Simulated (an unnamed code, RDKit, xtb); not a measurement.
# C12H30NO3SiTa: which of the isomers drawn lies lowest?, part 2 of 3

A sample of isomers of C12H30NO3SiTa is drawn. Aim: find which of them has the lowest free energy at 298.15 K, then its properties. The sample is small against all isomers, and the most stable one of this formula need not be in it. One structure proposed beforehand is put among the starts (marked given), to see whether the search confirms or beats it.

xtb, the unnamed code and PySCF; isolated molecules. The steps go on from the part before.

**5. Refinement at PBE-D3(BJ)/def2-SVP**

3 candidates are relaxed at PBE-D3(BJ)/def2-SVP (chosen among the lowest in one piece). The first, c674a:

The input, input.yaml:

```yaml
basis:
  gaussian:
    orbitals: def2-SVP
crystal:
  periodic: [false, false, false]
  atoms:
    - symbol: C
      position_ang: [-2.492650, 2.777420, -0.250640]
    - symbol: C
      position_ang: [-3.411360, 0.317030, -1.925430]
    - symbol: C
      position_ang: [-3.470970, 0.209020, 1.177460]
    - symbol: C
      position_ang: [2.820260, -0.366310, -2.475840]
    - symbol: C
      position_ang: [3.540970, 0.966950, -2.240380]
    - symbol: C
      position_ang: [3.502290, -1.492400, -1.688300]
    - symbol: C
      position_ang: [1.700540, 1.679400, 1.757100]
    - symbol: C
      position_ang: [1.404420, 2.937350, 0.932900]
    - symbol: C
      position_ang: [0.567190, 1.412210, 2.752620]
    - symbol: C
      position_ang: [-0.141950, -3.146950, 0.686170]
    - symbol: C
      position_ang: [-0.796660, -2.657380, 1.982110]
    - symbol: C
      position_ang: [-1.199600, -3.374760, -0.399340]
    - symbol: N
      position_ang: [-0.880990, 0.258430, -0.329160]
    - symbol: O
      position_ang: [1.484570, -0.251380, -2.099800]
    - symbol: O
      position_ang: [1.856950, 0.579630, 0.907000]
    - symbol: O
      position_ang: [0.794960, -2.208550, 0.247660]
    - symbol: Si
      position_ang: [-2.482840, 0.859580, -0.339290]
    - symbol: Ta
      position_ang: [0.821200, -0.407590, -0.334240]
    - symbol: H
      position_ang: [-2.100480, 3.136340, 0.695780]
    - symbol: H
      position_ang: [-3.499120, 3.169330, -0.358230]
    - symbol: H
      position_ang: [-1.885990, 3.203610, -1.043140]
    - symbol: H
      position_ang: [-4.389930, 0.781630, -1.993370]
    - symbol: H
      position_ang: [-3.553760, -0.758590, -1.952370]
    - symbol: H
      position_ang: [-2.847530, 0.593490, -2.809980]
    - symbol: H
      position_ang: [-2.959370, 0.423870, 2.110730]
    - symbol: H
      position_ang: [-3.620480, -0.864630, 1.123450]
    - symbol: H
      position_ang: [-4.451220, 0.672600, 1.227410]
    - symbol: H
      position_ang: [2.853300, -0.608510, -3.553600]
    - symbol: H
      position_ang: [3.492520, 1.217690, -1.179640]
    - symbol: H
      position_ang: [4.582010, 0.901830, -2.548630]
    - symbol: H
      position_ang: [3.048580, 1.754870, -2.806820]
    - symbol: H
      position_ang: [2.918950, -2.408970, -1.782600]
    - symbol: H
      position_ang: [3.565850, -1.220190, -0.632860]
    - symbol: H
      position_ang: [4.506850, -1.673880, -2.065820]
    - symbol: H
      position_ang: [2.648420, 1.816040, 2.309040]
    - symbol: H
      position_ang: [0.505060, 2.758150, 0.343650]
    - symbol: H
      position_ang: [1.254950, 3.792950, 1.586440]
    - symbol: H
      position_ang: [2.232030, 3.150270, 0.258860]
    - symbol: H
      position_ang: [0.787510, 0.517810, 3.332210]
    - symbol: H
      position_ang: [-0.352490, 1.251100, 2.190260]
    - symbol: H
      position_ang: [0.447830, 2.254250, 3.429630]
    - symbol: H
      position_ang: [0.393610, -4.094050, 0.881030]
    - symbol: H
      position_ang: [-1.282840, -1.703010, 1.781060]
    - symbol: H
      position_ang: [-1.526660, -3.379570, 2.338630]
    - symbol: H
      position_ang: [-0.037230, -2.513080, 2.748250]
    - symbol: H
      position_ang: [-0.724520, -3.730820, -1.311660]
    - symbol: H
      position_ang: [-1.690610, -2.423910, -0.607230]
    - symbol: H
      position_ang: [-1.931590, -4.108370, -0.071060]
magnetization:
  spin_polarized: false
hamiltonian:
  xc: pbe
  dispersion: d3bj
scf:
  lower_state_search: off
relax:
  f_tol: 0.006
```

The run is started by

```console
dft run input.yaml --threads 8 --pin off --max-ram 20880MiB --events-out events.jsonl --progress --plain --runs-dir runs
```

Standard output:

```text
Warning: RAYON_NUM_THREADS=8 ignored (pool sized by the plan → 8); use --threads N
The last accepted step is kept in runs//last_step.txt (removed where the run ends without a failure and the disk answers)
Functional definition: PBE
  name "PBE"
  parameter kappa = 0.804
  parameter beta = 0.06672455060314922
  exchange = pbe_x(kappa = kappa, mu = beta*pi^2/3)
  correlation = pbe_c(beta = beta)
these checks for a lower state are left out or cut short: stability, starts, cluster_reference, orbital_swaps, neighbouring_geometries, increment
4737 factors; their error is unknown
mean field evaluation 1: about -29891.4062 eV, gradient 1.7e2 eV
mean field evaluation 2: about -29660.4022 eV, gradient 3.3e2 eV
mean field evaluation 4: about -29951.1949 eV, gradient 3.9e1 eV
mean field evaluation 8: about -29954.4456 eV, gradient 2.0e0 eV
mean field evaluation 16: about -29954.2285 eV, gradient 1.2e-1 eV
mean field -29954.22852685 eV, -1100.7975946563 hartree, gradient 7.6e-6 eV, S^2 0.000000; 0 other end points of the search recorded, 0 dependent functions left out
the calculation of the forces begins
reference -29954.22859903 eV, -1100.7975973089 hartree; 80, 80 occupied and 344, 344 virtual orbitals, 4737 factors
relax step   1: F+E_penalty+E_count = -29955.76644390 eV  Δ(F+E_penalty+E_count) = +0.000e0 eV  max|allowed force component| = 1.636e0 eV/Å  Δτ_max = 0.0000 Å  (27 SCF iters, accepted)
these checks for a lower state are left out or cut short: stability, starts, cluster_reference, orbital_swaps, neighbouring_geometries, increment
4737 factors; their error is unknown
mean field evaluation 32: about -29954.6726 eV, gradient 6.0e1 eV
mean field -29954.67521700 eV, -1100.8140102165 hartree, gradient 1.4e-6 eV, S^2 0.000000; 0 other end points of the search recorded, 0 dependent functions left out
the calculation of the forces begins
reference -29954.67528956 eV, -1100.8140128831 hartree; 80, 80 occupied and 344, 344 virtual orbitals, 4737 factors
relax step   2: F+E_penalty+E_count = -29956.17294239 eV  Δ(F+E_penalty+E_count) = -4.065e-1 eV  max|allowed force component| = 7.265e-1 eV/Å  Δτ_max = 0.1565 Å  (28 SCF iters, accepted)
these checks for a lower state are left out or cut short: stability, starts, cluster_reference, orbital_swaps, neighbouring_geometries, increment
4737 factors; their error is unknown
mean field -29954.73948813 eV, -1100.8163721370 hartree, gradient 1.9e-6 eV, S^2 0.000000; 0 other end points of the search recorded, 0 dependent functions left out
the calculation of the forces begins
reference -29954.73956081 eV, -1100.8163748081 hartree; 80, 80 occupied and 344, 344 virtual orbitals, 4737 factors
relax step   3: F+E_penalty+E_count = -29956.22290267 eV  Δ(F+E_penalty+E_count) = -4.996e-2 eV  max|allowed force component| = 2.342e-1 eV/Å  Δτ_max = 0.1003 Å  (23 SCF iters, accepted)
[... from here on, the SCF cycles and remarks between the steps are left out ...]
relax step   4: F+E_penalty+E_count = -29956.23024784 eV  Δ(F+E_penalty+E_count) = -7.345e-3 eV  max|allowed force component| = 7.425e-2 eV/Å  Δτ_max = 0.0494 Å  (23 SCF iters, accepted)
relax step   5: F+E_penalty+E_count = -29956.23255112 eV  Δ(F+E_penalty+E_count) = -2.303e-3 eV  max|allowed force component| = 1.688e-1 eV/Å  Δτ_max = 0.0351 Å  (23 SCF iters, accepted)
relax step   6: F+E_penalty+E_count = -29956.23565096 eV  Δ(F+E_penalty+E_count) = -3.100e-3 eV  max|allowed force component| = 6.660e-2 eV/Å  Δτ_max = 0.0634 Å  (23 SCF iters, accepted)
relax step   7: F+E_penalty+E_count = -29956.23746583 eV  Δ(F+E_penalty+E_count) = -1.815e-3 eV  max|allowed force component| = 8.046e-2 eV/Å  Δτ_max = 0.0754 Å  (23 SCF iters, accepted)
relax step   8: F+E_penalty+E_count = -29956.23827368 eV  Δ(F+E_penalty+E_count) = -8.078e-4 eV  max|allowed force component| = 5.735e-2 eV/Å  Δτ_max = 0.0520 Å  (23 SCF iters, accepted)
relax step   9: F+E_penalty+E_count = -29956.23871804 eV  Δ(F+E_penalty+E_count) = -4.444e-4 eV  max|allowed force component| = 1.664e-2 eV/Å  Δτ_max = 0.0327 Å  (23 SCF iters, accepted)
relax step  10: F+E_penalty+E_count = -29956.23896218 eV  Δ(F+E_penalty+E_count) = -2.441e-4 eV  max|allowed force component| = 2.111e-2 eV/Å  Δτ_max = 0.0264 Å  (23 SCF iters, accepted)
relax step  11: F+E_penalty+E_count = -29956.23914025 eV  Δ(F+E_penalty+E_count) = -1.781e-4 eV  max|allowed force component| = 3.112e-2 eV/Å  Δτ_max = 0.0286 Å  (23 SCF iters, accepted)
relax step  12: F+E_penalty+E_count = -29956.23934961 eV  Δ(F+E_penalty+E_count) = -2.094e-4 eV  max|allowed force component| = 1.729e-2 eV/Å  Δτ_max = 0.0305 Å  (23 SCF iters, accepted)
relax step  13: F+E_penalty+E_count = -29956.23953918 eV  Δ(F+E_penalty+E_count) = -1.896e-4 eV  max|allowed force component| = 1.993e-2 eV/Å  Δτ_max = 0.0264 Å  (23 SCF iters, accepted)
relax step  14: F+E_penalty+E_count = -29956.23968324 eV  Δ(F+E_penalty+E_count) = -1.441e-4 eV  max|allowed force component| = 2.125e-2 eV/Å  Δτ_max = 0.0304 Å  (23 SCF iters, accepted)
relax step  15: F+E_penalty+E_count = -29956.23978357 eV  Δ(F+E_penalty+E_count) = -1.003e-4 eV  max|allowed force component| = 1.688e-2 eV/Å  Δτ_max = 0.0243 Å  (23 SCF iters, accepted)
relax step  16: F+E_penalty+E_count = -29956.23984380 eV  Δ(F+E_penalty+E_count) = -6.022e-5 eV  max|allowed force component| = 6.232e-3 eV/Å  Δτ_max = 0.0098 Å  (24 SCF iters, accepted)
relax step  17: F+E_penalty+E_count = -29956.23988021 eV  Δ(F+E_penalty+E_count) = -3.641e-5 eV  max|allowed force component| = 9.200e-3 eV/Å  Δτ_max = 0.0083 Å  (24 SCF iters, accepted)
relax step  18: F+E_penalty+E_count = -29956.23990318 eV  Δ(F+E_penalty+E_count) = -2.298e-5 eV  max|allowed force component| = 6.706e-3 eV/Å  Δτ_max = 0.0084 Å  (24 SCF iters, accepted)
relax step  19: F+E_penalty+E_count = -29956.23992257 eV  Δ(F+E_penalty+E_count) = -1.939e-5 eV  max|allowed force component| = 4.090e-3 eV/Å  Δτ_max = 0.0105 Å  (24 SCF iters, accepted)
relax step  20: F+E_penalty+E_count = -29956.23993689 eV  Δ(F+E_penalty+E_count) = -1.431e-5 eV  max|allowed force component| = 5.932e-3 eV/Å  Δτ_max = 0.0110 Å  (24 SCF iters, accepted)
relax step  21: F+E_penalty+E_count = -29956.23994672 eV  Δ(F+E_penalty+E_count) = -9.832e-6 eV  max|allowed force component| = 6.887e-3 eV/Å  Δτ_max = 0.0086 Å  (24 SCF iters, accepted)
these checks for a lower state are left out or cut short: stability, starts, cluster_reference, orbital_swaps, neighbouring_geometries, increment
4737 factors; their error is unknown
mean field -29954.77520878 eV, -1100.8176848468 hartree, gradient 1.3e-6 eV, S^2 0.000000; 0 other end points of the search recorded, 0 dependent functions left out
the calculation of the forces begins
reference -29954.77528155 eV, -1100.8176875209 hartree; 80, 80 occupied and 344, 344 virtual orbitals, 4737 factors
relax step  22: F+E_penalty+E_count = -29956.23995422 eV  Δ(F+E_penalty+E_count) = -7.502e-6 eV  max|allowed force component| = 3.255e-3 eV/Å  Δτ_max = 0.0077 Å  (25 SCF iters, accepted)
Total energy: -29956.24002699 eV, -1100.8715159230 hartree
Atom 0 at    -2.423348     2.765205    -0.289100 Å, force     0.000289     0.000063    -0.000236 eV/Å
Atom 1 at    -3.204658     0.360229    -2.083028 Å, force     0.001002     0.000113     0.000456 eV/Å
Atom 2 at    -3.574562     0.196584     0.983656 Å, force    -0.000271     0.000177     0.000622 eV/Å
Atom 3 at     2.824837    -0.347886    -2.612234 Å, force    -0.003255    -0.000233    -0.000567 eV/Å
Atom 4 at     3.478330     1.034333    -2.604120 Å, force     0.001264     0.002259     0.000364 eV/Å
Atom 5 at     3.726238    -1.427623    -2.009389 Å, force     0.001344    -0.001522     0.001318 eV/Å
Atom 6 at     1.640950     1.687248     1.994885 Å, force     0.001038    -0.001878    -0.000529 eV/Å
Atom 7 at     1.479192     2.952592     1.153539 Å, force     0.000180     0.000329    -0.001139 eV/Å
Atom 8 at     0.476247     1.463760     2.958273 Å, force    -0.000843    -0.000376     0.000266 eV/Å
Atom 9 at    -0.274098    -3.213224     0.873468 Å, force     0.000430    -0.000281     0.000448 eV/Å
Atom 10 at    -0.893458    -2.733167     2.185917 Å, force     0.000395     0.001188    -0.000858 eV/Å
Atom 11 at    -1.317603    -3.461987    -0.214815 Å, force    -0.000138     0.000577    -0.001050 eV/Å
Atom 12 at    -0.868380     0.234578    -0.249302 Å, force    -0.002724     0.000082    -0.000191 eV/Å
Atom 13 at     1.581869    -0.287584    -1.929165 Å, force     0.003231     0.000547    -0.001715 eV/Å
Atom 14 at     1.796088     0.551053     1.142593 Å, force    -0.000350     0.002310     0.001242 eV/Å
Atom 15 at     0.696808    -2.268548     0.423583 Å, force    -0.000721    -0.001094     0.000245 eV/Å
Atom 16 at    -2.484359     0.875800    -0.410854 Å, force     0.002647    -0.000757    -0.000203 eV/Å
Atom 17 at     0.805215    -0.443236    -0.167650 Å, force    -0.000208     0.000010     0.000402 eV/Å
Atom 18 at    -2.036504     3.085753     0.700001 Å, force    -0.000031    -0.000054    -0.000022 eV/Å
Atom 19 at    -3.431061     3.211113    -0.421650 Å, force    -0.000016     0.000036     0.000153 eV/Å
Atom 20 at    -1.755548     3.185904    -1.068500 Å, force    -0.000295    -0.000187     0.000363 eV/Å
Atom 21 at    -4.235724     0.747303    -2.220664 Å, force    -0.000557     0.000242     0.000004 eV/Å
Atom 22 at    -3.238237    -0.745343    -2.169331 Å, force    -0.000062    -0.000108    -0.000074 eV/Å
Atom 23 at    -2.576079     0.743476    -2.912537 Å, force    -0.000244    -0.000042     0.000040 eV/Å
Atom 24 at    -3.150649     0.455012     1.976021 Å, force    -0.000359    -0.000042    -0.000681 eV/Å
Atom 25 at    -3.650677    -0.908636     0.925944 Å, force     0.000116     0.000392    -0.000065 eV/Å
Atom 26 at    -4.602757     0.611698     0.932123 Å, force     0.000200    -0.000150    -0.000044 eV/Å
Atom 27 at     2.595506    -0.626228    -3.667885 Å, force     0.000687     0.000197     0.001369 eV/Å
Atom 28 at     3.721259     1.338222    -1.563995 Å, force    -0.000533    -0.000574    -0.001911 eV/Å
Atom 29 at     4.416292     1.036088    -3.195539 Å, force    -0.001931    -0.000271     0.000767 eV/Å
Atom 30 at     2.790894     1.789126    -3.033759 Å, force     0.000667    -0.000955     0.000686 eV/Å
Atom 31 at     3.217593    -2.412359    -2.015056 Å, force     0.000501     0.000884     0.000183 eV/Å
Atom 32 at     3.987795    -1.176226    -0.958484 Å, force    -0.000326    -0.000138    -0.001145 eV/Å
Atom 33 at     4.672660    -1.523770    -2.579137 Å, force    -0.001609     0.000262     0.000478 eV/Å
Atom 34 at     2.586301     1.760865     2.580576 Å, force    -0.000450     0.000005    -0.000035 eV/Å
Atom 35 at     0.545780     2.897432     0.555828 Å, force     0.000531     0.000137     0.000188 eV/Å
Atom 36 at     1.428623     3.853721     1.797449 Å, force     0.000161    -0.000530    -0.000139 eV/Å
Atom 37 at     2.333740     3.070762     0.457631 Å, force    -0.000642    -0.000187     0.000588 eV/Å
Atom 38 at     0.629911     0.538128     3.547992 Å, force    -0.000254     0.000549    -0.000563 eV/Å
Atom 39 at    -0.469666     1.359425     2.387184 Å, force     0.000609     0.000031     0.000323 eV/Å
Atom 40 at     0.373968     2.313954     3.662150 Å, force     0.000175    -0.000301    -0.000339 eV/Å
Atom 41 at     0.283461    -4.159905     1.061750 Å, force    -0.000871     0.001458    -0.000266 eV/Å
Atom 42 at    -1.441502    -1.782385     2.019723 Å, force     0.000810    -0.001393     0.000325 eV/Å
Atom 43 at    -1.604997    -3.481960     2.588598 Å, force     0.000316     0.000175    -0.000286 eV/Å
Atom 44 at    -0.106668    -2.555569     2.945909 Å, force    -0.000615    -0.000136    -0.000550 eV/Å
Atom 45 at    -0.831847    -3.797325    -1.152718 Å, force    -0.000651     0.000517     0.001475 eV/Å
Atom 46 at    -1.875653    -2.526343    -0.426379 Å, force     0.000974    -0.001667     0.000552 eV/Å
Atom 47 at    -2.041541    -4.240112     0.100514 Å, force     0.000386     0.000336    -0.000248 eV/Å
Dipole moment:     0.203008    -0.025277     0.119868 e Å
Checks for a lower state left out: stability, starts, cluster_reference, orbital_swaps, neighbouring_geometries, increment
```

Wall time 3 min (8 threads of AMD EPYC 7R43 (Zen 3), shared host); peak memory 1.4 GiB.

Energy change by step (eV): 0.0000, -0.4065, -0.4565, -0.4638, -0.4661, -0.4692, -0.4710, -0.4718, -0.4723, -0.4725, -0.4727, -0.4729, -0.4731, -0.4732, -0.4733, -0.4734, -0.4734, -0.4735, -0.4735, -0.4735, -0.4735, -0.4735.

After the run. Some bond lengths: C4–C5 1.529 Å, C4–C6 1.530 Å, C7–C8 1.528 Å, C7–C9 1.528 Å, C10–C11 1.529 Å, C10–C12 1.528 Å, C4–O14 1.420 Å, C7–O15 1.429 Å, C10–O16 1.427 Å, C1–Si17 1.894 Å, C2–Si17 1.892 Å, C3–Si17 1.896 Å, N13–Si17 1.746 Å, N13–Ta18 1.807 Å, O14–Ta18 1.931 Å, O15–Ta18 1.920 Å. Some angles: C5–C4–C6 112.6°, C5–C4–O14 109.5°, C6–C4–O14 110.9°, C8–C7–C9 112.8°, C8–C7–O15 110.0°, C9–C7–O15 110.0°, C11–C10–C12 112.7°, C11–C10–O16 109.8°, C12–C10–O16 110.4°, C4–O14–Ta18 142.0°.

**6. The relaxed candidates**

```
label     spin  r2SCAN-D4/def2-SVP (kcal/mol)  PBE-D3(BJ)/def2-SVP, relaxed (kcal/mol)     time
c674c  singlet                            0.0                                      0.0     96 s
c674a  singlet                            6.2                                      4.2    3 min
c674d  singlet                            6.4                                      4.2  2.8 min
```

c674c: Some bond lengths: C1–C2 1.529 Å, C2–C3 1.529 Å, C7–C8 1.529 Å, C7–C9 1.529 Å, C10–C11 1.529 Å, C10–C12 1.529 Å, C2–O14 1.425 Å, C7–O15 1.425 Å, C10–O16 1.425 Å, C4–Si17 1.894 Å, C5–Si17 1.894 Å, C6–Si17 1.894 Å, N13–Si17 1.749 Å, N13–Ta18 1.807 Å, O14–Ta18 1.924 Å, O15–Ta18 1.924 Å. Some angles: C1–C2–C3 112.7°, C1–C2–O14 110.0°, C3–C2–O14 110.3°, C8–C7–C9 112.7°, C8–C7–O15 109.9°, C9–C7–O15 110.3°, C11–C10–C12 112.7°, C11–C10–O16 110.0°, C12–C10–O16 110.3°, C2–O14–Ta18 140.4°.

c674a: Some bond lengths: C4–C5 1.529 Å, C4–C6 1.530 Å, C7–C8 1.528 Å, C7–C9 1.528 Å, C10–C11 1.529 Å, C10–C12 1.528 Å, C4–O14 1.420 Å, C7–O15 1.429 Å, C10–O16 1.427 Å, C1–Si17 1.894 Å, C2–Si17 1.892 Å, C3–Si17 1.896 Å, N13–Si17 1.746 Å, N13–Ta18 1.807 Å, O14–Ta18 1.931 Å, O15–Ta18 1.920 Å. Some angles: C5–C4–C6 112.6°, C5–C4–O14 109.5°, C6–C4–O14 110.9°, C8–C7–C9 112.8°, C8–C7–O15 110.0°, C9–C7–O15 110.0°, C11–C10–C12 112.7°, C11–C10–O16 109.8°, C12–C10–O16 110.4°, C4–O14–Ta18 142.0°.

c674d: Some bond lengths: C1–C2 1.528 Å, C2–C3 1.528 Å, C7–C8 1.530 Å, C7–C9 1.529 Å, C10–C11 1.528 Å, C10–C12 1.528 Å, C2–O14 1.428 Å, C7–O15 1.420 Å, C10–O16 1.428 Å, C4–Si17 1.896 Å, C5–Si17 1.892 Å, C6–Si17 1.894 Å, N13–Si17 1.746 Å, N13–Ta18 1.807 Å, O14–Ta18 1.922 Å, O15–Ta18 1.932 Å. Some angles: C1–C2–C3 112.7°, C1–C2–O14 110.1°, C3–C2–O14 110.0°, C8–C7–C9 112.6°, C8–C7–O15 110.9°, C9–C7–O15 109.4°, C11–C10–C12 112.8°, C11–C10–O16 110.3°, C12–C10–O16 109.7°, C2–O14–Ta18 139.8°.

**7. Harmonic analysis of the finalists**

The lowest few in one piece go on as finalists. In this search the thermal terms come from GFN2-xTB at its own nearest minimum. The first, c674a:

The input, start.xyz:

```xyz
48
c674a
C     -2.423348     2.765205    -0.289100
C     -3.204658     0.360229    -2.083028
C     -3.574562     0.196584     0.983656
C      2.824837    -0.347886    -2.612234
C      3.478330     1.034333    -2.604120
C      3.726238    -1.427623    -2.009389
C      1.640950     1.687248     1.994885
C      1.479192     2.952592     1.153539
C      0.476247     1.463760     2.958273
C     -0.274098    -3.213224     0.873468
C     -0.893458    -2.733167     2.185917
C     -1.317603    -3.461987    -0.214815
N     -0.868380     0.234578    -0.249302
O      1.581869    -0.287584    -1.929165
O      1.796088     0.551053     1.142593
O      0.696808    -2.268548     0.423583
Si    -2.484359     0.875800    -0.410854
Ta     0.805215    -0.443236    -0.167650
H     -2.036504     3.085753     0.700001
H     -3.431061     3.211113    -0.421650
H     -1.755548     3.185904    -1.068500
H     -4.235724     0.747303    -2.220664
H     -3.238237    -0.745343    -2.169331
H     -2.576079     0.743476    -2.912537
H     -3.150649     0.455012     1.976021
H     -3.650677    -0.908636     0.925944
H     -4.602757     0.611698     0.932123
H      2.595506    -0.626228    -3.667885
H      3.721259     1.338222    -1.563995
H      4.416292     1.036088    -3.195539
H      2.790894     1.789126    -3.033759
H      3.217593    -2.412359    -2.015056
H      3.987795    -1.176226    -0.958484
H      4.672660    -1.523770    -2.579137
H      2.586301     1.760865     2.580576
H      0.545780     2.897432     0.555828
H      1.428623     3.853721     1.797449
H      2.333740     3.070762     0.457631
H      0.629911     0.538128     3.547992
H     -0.469666     1.359425     2.387184
H      0.373968     2.313954     3.662150
H      0.283461    -4.159905     1.061750
H     -1.441502    -1.782385     2.019723
H     -1.604997    -3.481960     2.588598
H     -0.106668    -2.555569     2.945909
H     -0.831847    -3.797325    -1.152718
H     -1.875653    -2.526343    -0.426379
H     -2.041541    -4.240112     0.100514
```

The run is started by

```console
xtb start.xyz --gfn 2 --ohess tight
```

Standard output, cut to the lines that bear on the results:

```text
[...]
         ::                     SUMMARY                     ::
         :::::::::::::::::::::::::::::::::::::::::::::::::::::
         :: total energy             -59.876828443279 Eh    ::
         :: gradient norm              0.000185605027 Eh/a0 ::
         :: HOMO-LUMO gap              3.264510753816 eV    ::
         ::.................................................::
         :: SCC energy               -60.572475571150 Eh    ::
         :: -> isotropic ES            0.148602389688 Eh    ::
         :: -> anisotropic ES          0.005245951243 Eh    ::
         :: -> anisotropic XC          0.020188218347 Eh    ::
         :: -> dispersion             -0.043060348693 Eh    ::
         :: repulsion energy           0.695647127871 Eh    ::
         :: add. restraining           0.000000000000 Eh    ::
         :: total charge               0.000000000000 e     ::
         :::::::::::::::::::::::::::::::::::::::::::::::::::::
[...]
          | TOTAL ENERGY              -59.876828443310 Eh   |
          | TOTAL ENTHALPY            -59.445018012733 Eh   |
          | TOTAL FREE ENERGY         -59.536374170168 Eh   |
          | GRADIENT NORM               0.000185808680 Eh/α |
[...]
```

Hardware: 8 threads of AMD EPYC 7R43 (Zen 3), shared host.

(Part 2 of 3 ends here.)
